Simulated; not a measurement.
# Li2Co3NiO8: the cost of one run

Method: DFT PBE+D3(BJ), scalar-relativistic, plane waves, PAW.

1 further run of the same task is left out (set aside as unsound or not needed).

## 1. Starting point

It takes space group R3m (No. 160, trigonal). Conventional cell: a = 5.692 Å, b = 5.692 Å, c = 14.013 Å, α = 90.00°, β = 90.00°, γ = 120.00°. Li (site symmetry 3m) is surrounded by 4 O at 1.91 to 1.96 Å. Around Li (site symmetry 3m) lie 6 O at 2.01 to 2.05 Å. Co (site symmetry m) is surrounded by 6 O at 1.82 to 1.97 Å. Ni (site symmetry 3m) has 4 O at 1.87 to 1.94 Å as nearest neighbours. O (site symmetry 3m) is surrounded by 3 Co at 1.90 Å and 1 Li at 1.96 Å. O (site symmetry m) has 2 Co at 1.82 Å and 2 Li at 1.91 to 2.05 Å as nearest neighbours. O (site symmetry m) is surrounded by 1 Ni at 1.87 Å and 2 Co at 1.94 Å and 1 Li at 2.01 Å. O (site symmetry 3m) has 1 Ni at 1.94 Å and 3 Co at 1.97 Å as nearest neighbours.

Coordinates:

```
CELL_PARAMETERS angstrom
2.84587 1.64306 4.67111
-2.84587 1.64306 4.67111
0.00000 -3.28613 4.67111
ATOMIC_POSITIONS crystal
Li 0.12384 0.12384 0.12384
Li 0.49816 0.49816 0.49816
Co 0.49917 0.49917 0.01041
Co 0.01041 0.49917 0.49917
Co 0.49917 0.01041 0.49917
Ni 0.88138 0.88138 0.88138
O 0.26400 0.26400 0.26400
O 0.24524 0.71452 0.24524
O 0.71452 0.24524 0.24524
O 0.24524 0.24524 0.71452
O 0.74609 0.74609 0.28391
O 0.28391 0.74609 0.74609
O 0.74609 0.28391 0.74609
O 0.74277 0.74277 0.74277
```

Source of the structure: the Materials Project (structure only).

(A quick probe on a coarse mesh, which set the mesh and smearing, is not shown.)

## 3. Relaxing cell and atoms

Input file input.yaml:

```yaml
crystal:
  lattice:
    - [2.8458700309, 1.6430638284, 4.6711066431]
    - [-2.8458700309, 1.6430638284, 4.6711066431]
    - [0.0, -3.2861276569, 4.6711066431]
  atoms:
    - { symbol: Li, position: [0.123836, 0.123836, 0.123836] }
    - { symbol: Li, position: [0.498164, 0.498164, 0.498164] }
    - { symbol: Co, position: [0.499172, 0.499172, 0.010411], spin: 0.62 }
    - { symbol: Co, position: [0.010411, 0.499172, 0.499172], spin: 0.62 }
    - { symbol: Co, position: [0.499172, 0.010411, 0.499172], spin: 0.62 }
    - { symbol: Ni, position: [0.88138, 0.88138, 0.88138], spin: 1.7 }
    - { symbol: O, position: [0.264004, 0.264004, 0.264004] }
    - { symbol: O, position: [0.245242, 0.714524, 0.245242], spin: 0.2 }
    - { symbol: O, position: [0.714524, 0.245242, 0.245242], spin: 0.2 }
    - { symbol: O, position: [0.245242, 0.245242, 0.714524], spin: 0.2 }
    - { symbol: O, position: [0.746087, 0.746087, 0.283907], spin: 0.24 }
    - { symbol: O, position: [0.283907, 0.746087, 0.746087], spin: 0.24 }
    - { symbol: O, position: [0.746087, 0.283907, 0.746087], spin: 0.24 }
    - { symbol: O, position: [0.742773, 0.742773, 0.742773] }
basis:
  ecutwfc: 420
kpoints:
  mp_grid: { grid: [6, 6, 6] }
hamiltonian:
  xc: pbe
  dispersion: d3bj
scf:
  occupations: { method: gaussian, width: 0.1 }
output:
  forces: true
  stress: true
  eigenvalues: true
  populations: true
  write_density: true
  write_potential: true
  elf: true
  volumetric_format: npy
magnetization:
  spin_polarized: true
relax:
  adjacent_minimum: "off"
  f_tol: 0.02
  max_steps: 70
  cell: { stress_tol: 0.1 }
```

Started as:

```console
> dft run input.yaml --threads 2 --pin off --max-ram 5120MiB --backend cpu --events-out ev --progress --plain --runs-dir out
```

**Question.** How long does this run take on 2 threads of Intel Xeon Platinum 8488C (Sapphire Rapids), shared host, and how much memory does it need?

About 6.4 min, with a peak of 1.1 GiB.
